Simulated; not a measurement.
# Sn3SbSe: from a guess to a relaxed structure, part 2 of 2

Aim: relax a trial structure of Sn3SbSe and see where it ends.

DFT PBE, scalar-relativistic, plane waves, PAW. The steps go on from the part before.

## 4. Full relaxation

The end of the coarse run is made exact in the group found at a tolerance of 0.06 Å and reduced to its primitive cell.

input.yaml

```yaml
crystal:
  lattice:
    - [5.553715633, 0.0, 0.0]
    - [0.0, 5.553715633, 0.0]
    - [0.0, 0.0, 5.553715633]
  atoms:
    - { symbol: Sn, position: [0.5, 0.0, 0.0] }
    - { symbol: Sn, position: [0.0, 0.5, 0.0] }
    - { symbol: Sn, position: [0.0, 0.0, 0.5] }
    - { symbol: Sb, position: [0.5, 0.5, 0.5] }
    - { symbol: Se, position: [0.0, 0.0, 0.0] }
basis:
  ecutwfc: 420
kpoints:
  mp_grid: { grid: [8, 8, 8] }
hamiltonian:
  xc: pbe
scf:
  occupations: { method: gaussian, width: 0.1 }
output:
  forces: true
  stress: true
  eigenvalues: true
  write_density: true
  write_potential: true
  elf: true
  volumetric_format: npy
relax:
  adjacent_minimum: "off"
  f_tol: 0.01
  max_steps: 80
  cell: { stress_tol: 0.05 }
```

Started as:

```sh
$ dft run input.yaml --threads 1 --pin off --max-ram 2560MiB --backend cpu --events-out ev --progress --plain --runs-dir out
```

Standard output:

```text
Warning: RAYON_NUM_THREADS=1 ignored (pool sized by the plan → 1); use --threads N
Engine: dft, aarch64-unknown-linux-gnu
Pseudopotentials: kind: paw
Pseudopotential: Sn, paw, valence charge 14, recommended cutoff 420 eV (normal), Sn.paw
Pseudopotential: Sb, paw, valence charge 15, recommended cutoff 420 eV (normal), Sb.paw
Pseudopotential: Se, paw, valence charge 16, recommended cutoff 420 eV (normal), Se.paw
Functional definition: PBE
  parameter kappa = 0.804
  parameter beta = 0.06672455060314922
  exchange = pbe_x(kappa = kappa, mu = beta*pi^2/3)
  correlation = pbe_c(beta = beta)
Crystal: 5 atoms, lattice volume = 171.297 Å³
Basis set: ecut = 420 eV, 3407 PW (Γ), exchange–correlation on 80×80×80 points (8 copies of the dense FFT grid, shifted against one another)
Bands: 44, of which v1, the nominal top of the filled ones, is band 37 counted from 1 (36 counted from 0)
Symmetry: 48 space group operations
Space group: Pm-3m (ITA 221), of the structure as read, at distance tolerance 5.6e-5 Å
k-points: 35 of 512
Non-local potential: Sn, projectors of the file, l = 0: 2, l = 1: 2, l = 2: 2, l = 3: 2
Non-local potential: Sb, projectors of the file, l = 0: 2, l = 1: 2, l = 2: 2, l = 3: 2
Non-local potential: Se, projectors of the file, l = 0: 2, l = 1: 2, l = 2: 3, l = 3: 1
PAW form: soft (Blöchl's): semilocal exchange-correlation on the pseudo side does not see the compensation charge
PAW one-centre angular grid: Sn, 590 points (default); XC on 64 Gauss nodes
PAW one-centre angular grid: Sb, 590 points (default); XC on 64 Gauss nodes
PAW one-centre angular grid: Se, 590 points (default); XC on 64 Gauss nodes
Initial density: superposition of atomic densities (neutral atoms: chi_scale 0, normalization atom), corrected by the library's trained network
Initial wavefunctions: pseudopotential atomic-orbital guess
Functional: x = pbe(κ = 0.804, μ = 0.2195149727645171), c = pbe(β = 0.06672455060314922)
SCF iter   1: F=—  HF=-30024.522637 eV  |F-HF|=—  |Δ(HF+E_count)|=         —  Δρ=3.22e-3  dr2=8.44e-2  ethr=1.77e-3  ⟨swp⟩=7.1  Hψ=6053  notcnv=0
preconditioner: auto → Kerker (q_TF=auto, 2.367 Å⁻¹)  [metal: Δε(μ)=0.015 eV  Ē_g=6.307 eV  σ=0.100 eV  W_gap=0.08  n_scr=32 (ndim 8)  ℏωp=13.0 eV  f_vac=0.000  D(μ)=2.00/eV (n_scr^D=6)]
SCF iter   2: F=—  HF=-30024.508643 eV  |F-HF|=—  |Δ(HF+E_count)|=   1.40e-2  Δρ=2.08e-3  dr2=3.66e-2  ethr=1.16e-4  ⟨swp⟩=1.1  Hψ=1832  notcnv=0  defer=1
SCF iter   3: F=—  HF=-30024.501217 eV  |F-HF|=—  |Δ(HF+E_count)|=   7.43e-3  Δρ=9.86e-4  dr2=3.59e-3  ethr=5.01e-5  ⟨swp⟩=2.0  Hψ=1757  notcnv=0  defer=1
SCF iter   4: F=—  HF=-30024.500017 eV  |F-HF|=—  |Δ(HF+E_count)|=   1.20e-3  Δρ=5.69e-4  dr2=9.60e-4  ethr=4.92e-6  ⟨swp⟩=2.0  Hψ=2733  notcnv=0  defer=1
SCF iter   5: F=—  HF=-30024.499862 eV  |F-HF|=—  |Δ(HF+E_count)|=   1.55e-4  Δρ=2.67e-4  dr2=1.49e-4  ethr=1.31e-6  ⟨swp⟩=2.0  Hψ=2415  notcnv=0  defer=1
SCF iter   6: F=—  HF=-30024.499794 eV  |F-HF|=—  |Δ(HF+E_count)|=   6.79e-5  Δρ=9.75e-5  dr2=2.26e-5  ethr=2.05e-7  ⟨swp⟩=2.0  Hψ=2756  notcnv=0  defer=1
SCF iter   7: F=—  HF=-30024.499789 eV  |F-HF|=—  |Δ(HF+E_count)|=   4.74e-6  Δρ=5.03e-5  dr2=5.57e-6  ethr=3.09e-8  ⟨swp⟩=2.0  Hψ=2774  notcnv=0  defer=3
SCF iter   8: F=—  HF=-30024.499789 eV  |F-HF|=—  |Δ(HF+E_count)|=   8.80e-8  Δρ=9.64e-6  dr2=2.16e-7  ethr=7.64e-9  ⟨swp⟩=2.0  Hψ=2590  notcnv=0  defer=3
SCF iter   9: F=-30024.499789 eV  HF=-30024.499789 eV  |F-HF|=7.00e-9  |Δ(HF+E_count)|=   8.17e-8  Δρ=3.18e-6  dr2=2.23e-8  ethr=1.37e-10  ⟨swp⟩=14.8  Hψ=11166  notcnv=0
SCF 1 converged in 9 iterations: F = -30024.499789 eV  dr2 = 2.23e-8
relax step   1: F+E_penalty+E_count = -30024.49978930 eV  Δ(F+E_penalty+E_count) = +0.000e0 eV  max|allowed force component| = 2.519e-29 eV/Å  Δτ_max = 0.0000 Å  P = -0.227 GPa  Ω = 171.297 Å³  (9 SCF iters, dr2 threshold 1.00e-7 eV, accepted)
Crystal: 5 atoms, lattice volume = 170.317 Å³
Basis set: ecut = 420 eV, 3287 PW (Γ), exchange–correlation on 80×80×80 points (8 copies of the dense FFT grid, shifted against one another)
Initial density: handed on by an earlier stage of this run
Initial wavefunctions: those handed on with the density
iter 1 solved again at ethr=1.80e-7 eV; its pass at ethr=3.10e-3 eV (dr2=1.32e-4 eV) is discarded
SCF iter   1: F=—  HF=-30024.500734 eV  |F-HF|=—  |Δ(HF+E_count)|=         —  Δρ=1.13e-4  dr2=4.58e-5  ethr=1.80e-7  ⟨swp⟩=3.0  Hψ=7353  notcnv=0
preconditioner: auto → Kerker (q_TF=auto, 2.369 Å⁻¹)  [metal: Δε(μ)=0.036 eV  Ē_g=6.302 eV  σ=0.100 eV  W_gap=0.20  n_scr=32 (ndim 8)  ℏωp=13.0 eV  f_vac=0.000  D(μ)=1.88/eV (n_scr^D=6)]
SCF iter   2: F=—  HF=-30024.500718 eV  |F-HF|=—  |Δ(HF+E_count)|=   1.57e-5  Δρ=6.25e-5  dr2=1.31e-5  ethr=6.28e-8  ⟨swp⟩=2.0  Hψ=1620  notcnv=0
SCF iter   3: F=—  HF=-30024.500715 eV  |F-HF|=—  |Δ(HF+E_count)|=   3.12e-6  Δρ=1.42e-5  dr2=4.29e-7  ethr=1.79e-8  ⟨swp⟩=2.0  Hψ=2816  notcnv=0
SCF iter   4: F=-30024.500715 eV  HF=-30024.500715 eV  |F-HF|=4.66e-8  |Δ(HF+E_count)|=   1.55e-8  Δρ=6.02e-6  dr2=8.96e-8  ethr=1.77e-10  ⟨swp⟩=11.2  Hψ=10892  notcnv=0
SCF 2 converged in 4 iterations: F = -30024.500715 eV  dr2 = 8.96e-8
  Residual-converged pass: ⟨swp⟩=1.0  Hψ=1689  notcnv=0  max |occ|·‖R‖ = 7.1e-9 eV (tolerance 1.0e-8 eV)  dr2=8.96e-8  dr2_onsite=4.57e-8  max |Δocc| = 6.6e-11
relax step   2: F+E_penalty+E_count = -30024.50071527 eV  Δ(F+E_penalty+E_count) = -9.260e-4 eV  max|allowed force component| = 1.933e-29 eV/Å  Δτ_max = 0.0000 Å  P = -0.026 GPa  Ω = 170.317 Å³  energy of the carried Pulay correction = +1.471e-4 eV  (4 SCF iters, dr2 threshold 1.29e-7 eV, accepted)
Initial wavefunctions: pseudopotential atomic-orbital guess (no wavefunctions were taken with the density)
iter 1 solved again at ethr=5.46e-7 eV; its pass at ethr=3.10e-3 eV (dr2=3.99e-4 eV) is discarded
SCF iter   1: F=—  HF=-30024.500589 eV  |F-HF|=—  |Δ(HF+E_count)|=         —  Δρ=7.37e-6  dr2=9.88e-8  ethr=5.46e-7  ⟨swp⟩=3.0  Hψ=9339  notcnv=0
eigensolver tolerance schedule: the retry pair's looser diagonalisation over-reported the residual by 4034.81 of it (diagonalisation noise at 2.46 of the residual, at the tolerance the schedule requests for it); recorded, not acted on — ethr = c·dr2/N_el stays at c = 1.0e-1
preconditioner: auto → Kerker (q_TF=auto, 2.369 Å⁻¹)  [metal: Δε(μ)=0.037 eV  Ē_g=6.303 eV  σ=0.100 eV  W_gap=0.20  n_scr=32 (ndim 8)  ℏωp=13.0 eV  f_vac=0.000  D(μ)=1.87/eV (n_scr^D=6)]
SCF iter   2: F=—  HF=-30024.500581 eV  |F-HF|=—  |Δ(HF+E_count)|=   8.21e-6  Δρ=5.13e-6  dr2=4.45e-8  ethr=1.35e-10  ⟨swp⟩=3.1  Hψ=3716  notcnv=0
SCF iter   3: F=—  HF=-30024.500581 eV  |F-HF|=—  |Δ(HF+E_count)|=   5.82e-9  Δρ=2.30e-6  dr2=1.22e-8  ethr=6.10e-11  ⟨swp⟩=2.0  Hψ=2317  notcnv=0
SCF iter   4: F=—  HF=-30024.500581 eV  |F-HF|=—  |Δ(HF+E_count)|=   3.51e-9  Δρ=1.05e-6  dr2=2.49e-9  ethr=1.67e-11  ⟨swp⟩=1.0  Hψ=1540  notcnv=0
SCF iter   5: F=—  HF=-30024.500581 eV  |F-HF|=—  |Δ(HF+E_count)|=  4.98e-10  Δρ=3.83e-7  dr2=1.84e-10  ethr=3.41e-12  ⟨swp⟩=2.3  Hψ=2360  notcnv=0
SCF iter   6: F=-30024.500581 eV  HF=-30024.500581 eV  |F-HF|=1.46e-11  |Δ(HF+E_count)|=  4.37e-11  Δρ=1.11e-7  dr2=1.22e-11  ethr=1.00e-12  ⟨swp⟩=7.7  Hψ=7275  notcnv=0
SCF 3 converged in 6 iterations: F = -30024.500581 eV  dr2 = 1.22e-11
relax step   3: F+E_penalty+E_count = -30024.50058065 eV  Δ(F+E_penalty+E_count) = +1.346e-4 eV  max|allowed force component| = 3.324e-29 eV/Å  Δτ_max = 0.0000 Å  P = -0.026 GPa  Ω = 170.317 Å³  stress off target by 2.63e-2 GPa  SCF on the basis re-selected at this cell (its energy is not comparable with the rows above)  (6 SCF iters)
basis re-selected at this cell: Δ(F+E_penalty+E_count) = +1.346e-4 eV, ΔP = +0.000 GPa vs the last step (what re-selecting the basis moved, of the pressure what is left beyond the Pulay correction that the steps carried, after the strain that the cell walked since its last selection, with what the two solves' SCF thresholds leave and, on support functions, any second-order correction that the steps lacked; it is no measure of the basis error at this ecutwfc). This SCF's stress stands 2.63e-2 GPa from its target on what of the cell is left free (relax.cell.stress_tol is 5.00e-2 GPa) and its largest allowed force component is 3.32e-29 eV/Å (relax.f_tol is 1.00e-2 eV/Å): within both
SCF converged after 6 iterations
Free energy (F): -30024.500581 eV
Harris-Foulkes:  -30024.500581 eV  (|F-HF|=1.46e-11)
Internal energy: -30024.491207 eV  (E = F + TS)
E sigma→0 (E₀):  -30024.495894 eV
Entropy (-TS):   -0.009374 eV (-1.875 meV/atom)
Fermi energy:    7.548768 eV
--- Per-component energies (eV) ---
  E_band       = -994.659008
  E_kinetic    = 876.819416
  E_local      = -7952.244005  (includes V_loc(G=0)·N_el)
  E_nonlocal   = -334.040201
  E_hartree    = 4108.251373
  E_xc         = -1389.408760
  E_vxc        = -479.864060  (∫ρ·V_xc dr)
  E_paw        = -18883.687639  (= ΣΔE_a)
  E_vpaw       = -1321.832156  (= ΣTr[D̂ρ^β])
  E_aug_tail   = -0.000617  (compensation charges beyond the density's cutoff)
  E_ewald      = -6450.180773
  E_smearing   = -0.009374  (= −TS)
  E_closure    = 0.000000  (closes the sum)
  Σ components = -30024.500581   (vs F -30024.500581, Δ=0.00e0)
--- Forces (eV/Å), atoms counted from 1 ---
  atom   1  Sn     0.00000000    -0.00000000     0.00000000
  atom   2  Sn     0.00000000    -0.00000000    -0.00000000
  atom   3  Sn     0.00000000    -0.00000000     0.00000000
  atom   4  Sb     0.00000000    -0.00000000     0.00000000
  atom   5  Se    -0.00000000    -0.00000000     0.00000000
  max |Σ_I F_I| component: 8.62e-29 eV/Å
--- Stress (GPa, compression-positive) ---
       -0.026320      -0.000000      -0.000000
       -0.000000      -0.026320       0.000000
        0.000000       0.000000      -0.026320
  P = ⅓ Tr σ = -0.0263 GPa (-0.263 kbar)
--- Band table (eV; the first three rows and the last of 35) ---
  k-point 0: bands = ["-40.7116", "-40.7116", "-40.7044", "-40.7044", "-40.7044", "-21.3185", "-21.3185", "-21.3185", "-21.3185", "-21.3185", "-14.4179", "-14.3328", "-14.3328", "-14.3328", "-14.3246", "-14.3246", "-14.2918", "-14.2918", "-14.2813", "-14.2813", "-14.2813", "-14.2786", "-14.2786", "-14.2786", "-14.2668", "-6.7043", "-1.2970", "1.3895", "1.3895", "1.8107", "2.0481", "2.0481", "2.0481", "6.2250", "6.2250", "6.2250", "8.6763", "8.6763", "8.6763", "10.4934", "10.4934", "10.4934", "11.5548", "11.5548"]
  k-point 1: bands = ["-40.7116", "-40.7115", "-40.7044", "-40.7044", "-40.7044", "-21.3185", "-21.3185", "-21.3185", "-21.3185", "-21.3185", "-14.4143", "-14.3327", "-14.3309", "-14.3309", "-14.3267", "-14.3246", "-14.2918", "-14.2910", "-14.2833", "-14.2833", "-14.2813", "-14.2787", "-14.2786", "-14.2786", "-14.2676", "-6.6973", "-1.3072", "0.8334", "1.4007", "1.6437", "2.0758", "2.0758", "2.9260", "6.2022", "6.2022", "6.3698", "8.4455", "8.5167", "8.5167", "10.1923", "10.3015", "10.3015", "11.6125", "11.9217"]
  k-point 2: bands = ["-40.7116", "-40.7115", "-40.7044", "-40.7044", "-40.7044", "-21.3185", "-21.3185", "-21.3185", "-21.3185", "-21.3184", "-14.4048", "-14.3328", "-14.3324", "-14.3255", "-14.3255", "-14.3245", "-14.2916", "-14.2891", "-14.2891", "-14.2886", "-14.2813", "-14.2789", "-14.2787", "-14.2787", "-14.2699", "-6.6801", "-1.3571", "0.3292", "1.3761", "1.4282", "2.1459", "2.1459", "4.2290", "6.1196", "6.1196", "6.7468", "8.0173", "8.3034", "8.3034", "9.5375", "9.8553", "9.8553", "11.6680", "11.7775"]
  k-point 34: bands = ["-40.7114", "-40.7114", "-40.7044", "-40.7044", "-40.7044", "-21.3185", "-21.3185", "-21.3185", "-21.3183", "-21.3183", "-14.3528", "-14.3528", "-14.3528", "-14.3107", "-14.3107", "-14.3107", "-14.3066", "-14.3066", "-14.3066", "-14.2897", "-14.2746", "-14.2746", "-14.2733", "-14.2733", "-14.2733", "-6.5853", "-0.8090", "-0.3949", "-0.3949", "-0.3949", "4.2834", "4.2834", "4.2834", "6.8649", "6.8649", "6.8649", "8.5094", "9.0426", "9.0426", "9.6363", "9.6363", "9.6363", "10.7662", "10.7662"]
--- Relaxed structure (2 steps of the walk, 2 accepted, 1 SCFs on fresh bases) ---
  F+E_penalty+E_count = -30024.50058065 eV   max|allowed force component| = 3.324e-29 eV/Å   (the final SCF, on the basis selected at the relaxed cell)
  cell:  # Å, volume = 170.3171 Å³
    - [5.543100622180622, 0.0, 0.0]
    - [0.0, 5.543100622180622, 4.81482486096809e-35]
    - [0.0, 4.81482486096809e-35, 5.543100622180622]
  atoms:
    - { symbol: Sn, position: [0.5, -1.1514254043682406e-37, -2.144812027744762e-38] }
    - { symbol: Sn, position: [1.8964653719006315e-37, 0.5, 1.1288484356553956e-39] }
    - { symbol: Sn, position: [5.418472491144661e-38, -6.998860301061849e-38, 0.5] }
    - { symbol: Sb, position: [0.5, 0.5, 0.5] }
    - { symbol: Se, position: [5.418472491144661e-38, -9.8209813901997e-38, -1.015963592089624e-38] }
```

Wall time 55 s (1 thread of Arm Neoverse V2, shared host); peak memory 0.56 GiB.

The steps of the relaxation:

```csv
step,energy from step 1 (eV/cell),largest force component (eV/Å),pressure (GPa),volume (Å³)
1,0.0000,0.0000,-0.23,171.30
2,-0.0009,0.0000,-0.03,170.32
3,-0.0008,0.0000,-0.03,170.32
```

Step 1 is the start. Step 3 repeats the geometry before it on a plane-wave basis chosen anew for that cell, so its energy need not be comparable with the rows above.

|  | before | after | change |
| --- | --- | --- | --- |
| a (Å) | 5.554 | 5.543 | -0.2 % |
| b (Å) | 5.554 | 5.543 | -0.2 % |
| c (Å) | 5.554 | 5.543 | -0.2 % |
| volume (Å³/atom) | 34.26 | 34.06 | -0.6 % |
| shortest distance (Å) | 2.777 | 2.772 | -0.2 % |
| space group (0.01 Å) | Pm-3m | Pm-3m | same |

The run keeps the 48 symmetry operations of the start, so it could not have lowered the symmetry.

Density in a lattice plane of the grid's cell (edges 5.54 and 5.54 Å, at 1.000 of the third edge), which holds Sn and Se.

Ten even steps from ' ' (0.02 e/Å³) to '@' (45.28 e/Å³):
```
++--..              ....::....              ..--
..                                              
                                                
                                                
                                                
                                                
                                                
                                                
::....                                      ....
--::..                                      ..::
::....                                      ....
                                                
                                                
                                                
                                                
                                                
                                                
..                                              
++--..              ....::....              ..--
@@**..              ..::--::..              ..**
```
Columns run along the first of these edges and rows up along the second, over one cell in 24 and 20 even steps from the bottom left corner. Atoms in the plane (fractional): Sn at (0.50, 1.00), Sn at (0.00, 0.50), Se at (0.00, 1.00).

ELF in the same plane.

Ten even steps from '0' (0.00) to '9' (0.78):
```
358997433310001333479985
889986433432123433468998
999875333444444433357899
887643223444444432234678
544321112345554321112344
333332111233433211123333
344443211112221111234444
123444431111111113444432
001344542110001124544310
000344542110001124544300
001344542110001124544310
123444431111111113444432
344443211112221111234444
333332111233433211123333
544321112345554321112344
887643223444444432234678
999875333444444433357899
889986433432123433468998
358997433310001333479985
126998533200000233589962
```
Columns run along the first of these edges and rows up along the second, over one cell in 24 and 20 even steps from the bottom left corner. Atoms in the plane (fractional): Sn at (0.50, 1.00), Sn at (0.00, 0.50), Se at (0.00, 1.00).

Both are smooth fields of the valence electrons: close to the nuclei they are not physical.

Outside the cores ELF peaks at 0.79 in the shell around Se, 0.8 Å from Se; 0.57 beside Sb, off the lines to its neighbours, 1.4 Å from Sb.

## 5. Summary of results

What follows sums up all 2 parts. Changes of volume or cell count from the first structure of part 1.

```
                              quantity                                                                      value
symmetry at the end (tolerance 0.05 Å)                                                space group Pm-3m (No. 221)
                     conventional cell  a = 5.543 Å, b = 5.543 Å, c = 5.543 Å, α = 90.00°, β = 90.00°, γ = 90.00°
                                volume                                                              34.06 Å³/atom
     energy over the elements, grey Sn                                                              +0.34 eV/atom
                       gap on the mesh                                                               none (metal)
```

In words: The space group Pm-3m (No. 221) is kept, and the volume per atom grows by 3.6 % from the first guess. With a positive formation energy it can't be a ground state. No finished test with a distortion of lower symmetry is shown, so the end may be a saddle point. Spin-orbit coupling is left out for Sb. The final runs have no spin polarisation, so no magnetic state was tried and one may lie lower.
